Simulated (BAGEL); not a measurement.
# GeHF (SMILES [F][GeH]) at HF/def2-TZVPP (density fitting with qzvpp-jkfit)

What is the vertical singlet–triplet gap of GeHF at HF/def2-TZVPP (density fitting with qzvpp-jkfit)? 

The results are computed with BAGEL 1.2.2.

6 further runs of the same task are left out: 6 that didn't finish.

## Step 1: The molecule

GeHF: 3 atoms, total charge 0, spin state singlet. SMILES: `[F][GeH]`. The shape is that of a PBE0-D4/def2-TZVP optimisation.

Bond lengths: F1–Ge2 1.757 Å, Ge2–H3 1.609 Å. Angles: F1–Ge2–H3 94.2°.

## Step 2: The energy at HF/def2-TZVPP (density fitting with qzvpp-jkfit)

input.json

```json
{ "bagel": [

{
  "title": "molecule",
  "basis": "tzvpp",
  "df_basis": "qzvpp-jkfit",
  "angstrom": true,
  "geometry": [
    { "atom": "F", "xyz": [    0.672100,    1.012600,    0.469700 ] },
    { "atom": "Ge", "xyz": [   -0.657900,    0.195200,   -0.335600 ] },
    { "atom": "H", "xyz": [   -0.025200,   -1.272700,   -0.147400 ] }
  ]
},
{
  "title": "hf"
},
{
  "title": "print",
  "file": "orbitals.molden",
  "orbitals": true
}

]}
```

Launch:

```
BAGEL_NUM_THREADS=1 BAGEL input.json > input.out
```

The log of the run:

```text
* using 1 threads per process

  ===============================================================
  ===============================================================

  *** Geometry ***

  { "atom" : "F", "xyz" : [      1.270085,      1.913537,      0.887604 ] },
  { "atom" : "Ge", "xyz" : [     -1.243251,      0.368875,     -0.634192 ] },
  { "atom" : "H", "xyz" : [     -0.047621,     -2.405054,     -0.278546 ] },

  Number of auxiliary basis functions:      361

  Since a DF basis is specified, we compute 2- and 3-index integrals:
    o Being stored without compression. Storage requirement is 0.025 GB

  Number of basis functions:       93
  Number of electrons      :       42

    * METHOD: MOLECULE                             0.16

  *** RHF ***

  === Nuclear Repulsion ===
    99.2126403574

      * DIIS with orbital gradients will be used.

  === RHF iteration (tzvpp) ===
      0      -2175.26137732          0.02228772           0.04
      1      -2175.33084715          0.01901292           0.04
      2      -2175.43692205          0.00101478           0.04
      3      -2175.43800594          0.00030746           0.04
      4      -2175.43808928          0.00014308           0.04
      5      -2175.43810701          0.00004005           0.04
      6      -2175.43810955          0.00001041           0.04
      7      -2175.43810968          0.00000242           0.04
      8      -2175.43810969          0.00000128           0.04
      9      -2175.43810969          0.00000035           0.04
     10      -2175.43810969          0.00000009           0.04
     11      -2175.43810969          0.00000003           0.04
     12      -2175.43810969          0.00000001           0.04
     13      -2175.43810969          0.00000000           0.04
    * SCF iteration converged.

    * Permanent dipole moment:
           (    0.626175,     0.396976,     0.380416) a.u.

    * METHOD: HF                                   0.80

    * METHOD: PRINT                                0.02

  ===============================================================
```

Wall time 1.1 s (1 thread of Arm Neoverse V1, shared host); peak memory 0.1 GiB.

## Step 3: The triplet

input.json

```json
{ "bagel": [

{
  "title": "molecule",
  "basis": "tzvpp",
  "df_basis": "qzvpp-jkfit",
  "angstrom": true,
  "geometry": [
    { "atom": "F", "xyz": [       0.672100,       1.012600,       0.469700 ] },
    { "atom": "Ge", "xyz": [      -0.657900,       0.195200,      -0.335600 ] },
    { "atom": "H", "xyz": [      -0.025200,      -1.272700,      -0.147400 ] }
  ]
},

{
  "title": "uhf",
  "nopen": 2
},

{
  "title": "print",
  "file": "orbitals.molden",
  "orbitals": true
}

]}
```

Launch:

```
BAGEL_NUM_THREADS=1 BAGEL input.json > input.out
```

The log of the run:

```text
* using 1 threads per process

  ===============================================================
  ===============================================================

  *** Geometry ***

  { "atom" : "F", "xyz" : [      1.270085,      1.913537,      0.887604 ] },
  { "atom" : "Ge", "xyz" : [     -1.243251,      0.368875,     -0.634192 ] },
  { "atom" : "H", "xyz" : [     -0.047621,     -2.405054,     -0.278546 ] },

  Number of auxiliary basis functions:      361

  Since a DF basis is specified, we compute 2- and 3-index integrals:
    o Being stored without compression. Storage requirement is 0.025 GB

  Number of basis functions:       93
  Number of electrons      :       42

    * METHOD: MOLECULE                             0.16

  *** Open-shell HF ***

  === Nuclear Repulsion ===
    99.2126403574

      * DIIS with orbital gradients will be used.

  === UHF iteration (tzvpp) ===
      0      -2175.19144083          0.04388405           0.09
      1      -2175.27168792          0.03750895           0.09
      2      -2175.32665102          0.02715347           0.09
      3      -2175.38361997          0.00129982           0.09
      4      -2175.38463926          0.00068517           0.09
      5      -2175.38492955          0.00039529           0.09
      6      -2175.38508016          0.00017411           0.09
      7      -2175.38513380          0.00006879           0.09
      8      -2175.38514931          0.00003838           0.09
      9      -2175.38515508          0.00002183           0.09
     10      -2175.38515653          0.00000675           0.09
     11      -2175.38515658          0.00000230           0.09
     12      -2175.38515659          0.00000113           0.09
     13      -2175.38515660          0.00000048           0.09
     14      -2175.38515660          0.00000025           0.09
     15      -2175.38515660          0.00000015           0.09
     16      -2175.38515660          0.00000012           0.09
     17      -2175.38515660          0.00000007           0.09
     18      -2175.38515660          0.00000004           0.09
     19      -2175.38515660          0.00000002           0.09
     20      -2175.38515660          0.00000001           0.09
    * SCF iteration converged.

    * S^2 (UHF) is 2.0153

    * Permanent dipole moment:
           (    0.800973,     0.366327,     0.471761) a.u.

    * METHOD: UHF                                  2.03

    * METHOD: PRINT                                0.02

  ===============================================================
```

Run time: 2.4 s. Hardware: 1 thread of Arm Neoverse V1, shared host; peak memory 0.14 GiB.

## Step 4: Results

Level: HF/def2-TZVPP (density fitting with qzvpp-jkfit).

| quantity | value |
| --- | --- |
| singlet: total energy | -2175.43811 Eh |
| singlet: dipole moment | 2.12 D |
| singlet: HOMO energy | -9.80 eV |
| singlet: LUMO energy | 0.29 eV |
| singlet: HOMO–LUMO gap | 10.09 eV |
| triplet: total energy | -2175.38516 Eh |
| triplet: dipole moment | 2.54 D |
| triplet: ⟨S²⟩ | 2.015 |
| vertical energy of the triplet above the singlet | 1.441 eV |

**Reading.** At this shape the triplet lies 1.44 eV (139 kJ/mol) above the singlet.
